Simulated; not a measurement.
# Ga started on a Cd site and a Te vacancy in zincblende CdTe, 63 atoms, charge −1

Wanted: geometry, formation energy and gap levels of the defect, compared across PBEsol and HSE06.

All numbers are computed with an electronic-structure code (PAW, plane waves).

### 1 The starting cell

63 atoms (31 Cd, 1 Ga, 31 Te); a = 12.979 Å, b = 12.979 Å, c = 12.979 Å, α = 90.00°, β = 90.00°, γ = 90.00°. All atoms were shaken off their sites by about 0.02 Å along each axis; atoms next to an added one may be pushed further to make room. Defect site 1: (0.500, 0.500, 0.500). Defect site 2: (0.625, 0.625, 0.625).

Plan of the steps: (2) PBEsol relaxation at the single k point (¼, ¼, ¼), on 1 × NVIDIA H100 80GB HBM3 with 4 threads of AMD EPYC 7R13; (3) HSE06 single point at the single k point (¼, ¼, ¼), on 1 × NVIDIA H100 80GB HBM3 with 4 threads of AMD EPYC 7R13.

### 2 PBEsol relaxation in the fixed cell

in.yaml reads:

```yaml
crystal:
  lattice:
    - [12.978554, 0.000000, 0.000000]
    - [0.000000, 12.978554, 0.000000]
    - [0.000000, 0.000000, 12.978554]
  atoms:
    - { symbol: Cd, position: [0.999539, 0.001436, 0.998557] }
    - { symbol: Cd, position: [0.001636, 0.998806, 0.501438] }
    - { symbol: Cd, position: [0.000604, 0.500854, 0.000828] }
    - { symbol: Cd, position: [0.002324, 0.501533, 0.502772] }
    - { symbol: Cd, position: [0.502159, 0.998898, 0.000014] }
    - { symbol: Cd, position: [0.499215, 0.999953, 0.495070] }
    - { symbol: Cd, position: [0.499582, 0.501998, 0.997490] }
    - { symbol: Cd, position: [0.249058, 0.250614, 0.000883] }
    - { symbol: Cd, position: [0.249028, 0.253345, 0.501133] }
    - { symbol: Cd, position: [0.251834, 0.749278, 0.999561] }
    - { symbol: Cd, position: [0.250478, 0.748949, 0.499431] }
    - { symbol: Cd, position: [0.751356, 0.250431, 0.999604] }
    - { symbol: Cd, position: [0.747337, 0.247348, 0.500123] }
    - { symbol: Cd, position: [0.749192, 0.751588, 0.002517] }
    - { symbol: Cd, position: [0.750859, 0.748092, 0.500293] }
    - { symbol: Cd, position: [0.250743, 0.001676, 0.251142] }
    - { symbol: Cd, position: [0.246945, 0.000349, 0.746815] }
    - { symbol: Cd, position: [0.249741, 0.499822, 0.250657] }
    - { symbol: Cd, position: [0.249843, 0.500847, 0.748681] }
    - { symbol: Cd, position: [0.748130, 0.996558, 0.252327] }
    - { symbol: Cd, position: [0.752565, 0.999374, 0.748844] }
    - { symbol: Cd, position: [0.749183, 0.500793, 0.249593] }
    - { symbol: Cd, position: [0.745889, 0.500601, 0.750566] }
    - { symbol: Cd, position: [0.002523, 0.249828, 0.251466] }
    - { symbol: Cd, position: [0.998025, 0.249047, 0.748804] }
    - { symbol: Cd, position: [0.998814, 0.750436, 0.251813] }
    - { symbol: Cd, position: [0.998065, 0.748410, 0.751668] }
    - { symbol: Cd, position: [0.500872, 0.252271, 0.249125] }
    - { symbol: Cd, position: [0.498707, 0.249972, 0.746612] }
    - { symbol: Cd, position: [0.498258, 0.753028, 0.247930] }
    - { symbol: Cd, position: [0.500259, 0.753210, 0.747016] }
    - { symbol: Ga, position: [0.498535, 0.499262, 0.498499] }
    - { symbol: Te, position: [0.124749, 0.122695, 0.125989] }
    - { symbol: Te, position: [0.125323, 0.125164, 0.625037] }
    - { symbol: Te, position: [0.127912, 0.623075, 0.127887] }
    - { symbol: Te, position: [0.124389, 0.624117, 0.623115] }
    - { symbol: Te, position: [0.625103, 0.125503, 0.125076] }
    - { symbol: Te, position: [0.626181, 0.122296, 0.625550] }
    - { symbol: Te, position: [0.624447, 0.627306, 0.121452] }
    - { symbol: Te, position: [0.373822, 0.371809, 0.121902] }
    - { symbol: Te, position: [0.376097, 0.375630, 0.628526] }
    - { symbol: Te, position: [0.372076, 0.872980, 0.124431] }
    - { symbol: Te, position: [0.372615, 0.873708, 0.625896] }
    - { symbol: Te, position: [0.871279, 0.374136, 0.126810] }
    - { symbol: Te, position: [0.874041, 0.377320, 0.626226] }
    - { symbol: Te, position: [0.876509, 0.875668, 0.123337] }
    - { symbol: Te, position: [0.874296, 0.877094, 0.625350] }
    - { symbol: Te, position: [0.377995, 0.124643, 0.375749] }
    - { symbol: Te, position: [0.373629, 0.125284, 0.875627] }
    - { symbol: Te, position: [0.373695, 0.626272, 0.375022] }
    - { symbol: Te, position: [0.373253, 0.624453, 0.872569] }
    - { symbol: Te, position: [0.875339, 0.126597, 0.376308] }
    - { symbol: Te, position: [0.875603, 0.126794, 0.874147] }
    - { symbol: Te, position: [0.875155, 0.623938, 0.375515] }
    - { symbol: Te, position: [0.873752, 0.625874, 0.876155] }
    - { symbol: Te, position: [0.124979, 0.374766, 0.374164] }
    - { symbol: Te, position: [0.123116, 0.374905, 0.875221] }
    - { symbol: Te, position: [0.126221, 0.873924, 0.372425] }
    - { symbol: Te, position: [0.124218, 0.871705, 0.876243] }
    - { symbol: Te, position: [0.624898, 0.375930, 0.374223] }
    - { symbol: Te, position: [0.625624, 0.375623, 0.875817] }
    - { symbol: Te, position: [0.625935, 0.874934, 0.375630] }
    - { symbol: Te, position: [0.625276, 0.875379, 0.876502] }
  symmetry: { detect: false }
kpoints:
  mp_grid: { grid: [1, 1, 1], shift: [0.25, 0.25, 0.25] }
hamiltonian:
  xc: pbesol
total_charge: -1
scf:
  occupations: { method: fermi_dirac, width: 0.01 }
relax:
  f_tol: 0.03
  max_steps: 80
  escape_saddle: false
  adjacent_minimum: "off"
output:
  forces: true
  eigenvalues: true
  populations: true
  charged_corrections: { epsilon: 10.2 }
```

The run is started by

```sh
$ dft run in.yaml --threads 4 --pin off --max-ram 38950MiB --runs-dir r --events-out ev --progress --plain --backend cuda --devices 0, --max-vram 37GiB
```

The runs that follow: Single point with HSE06.

Q: Predict the outcome of this session. Wanted: for each run, formation energy; host gap; top filled to lowest empty.

As calculated:

```
             level           time  formation energy (eV)  host gap (eV)  top filled to lowest empty (eV)
PBEsol, relaxation     22 s (GPU)                   3.42           0.63                             1.38
             HSE06  2.1 min (GPU)                   4.19           1.64                             1.87
```

```
     quantity                             value
   relaxation  8 recorded steps, 1.61 eV gained
largest shift                     0.84 Å (Cd15)
```

**Reading.** The relaxation lowers the energy by 1.61 eV; the largest shift is 0.84 Å (Cd15). The formation energy at E_F = VBM goes from 3.42 eV (PBEsol) to 4.19 eV (HSE06), as the host gap goes from 0.63 to 1.64 eV. The reservoirs are the elements' reference phases; where the defect changes the composition, the value depends on that choice. HSE06 puts 1 localised level over 0.1 eV inside the gap, at 0.13 (filled) eV, the tightest of them shared by about 11 atoms. Those within 0.2 eV of an edge lie within the error of lining up the edges. No spin–orbit coupling is included; with elements this heavy it would shift the edges. The host's edges were read at Γ, so band-like levels at this k point need not coincide with them. Finite-cell errors of some tenths of an eV remain in such numbers. The dielectric constant of 10.2 in the correction is an assumed value.
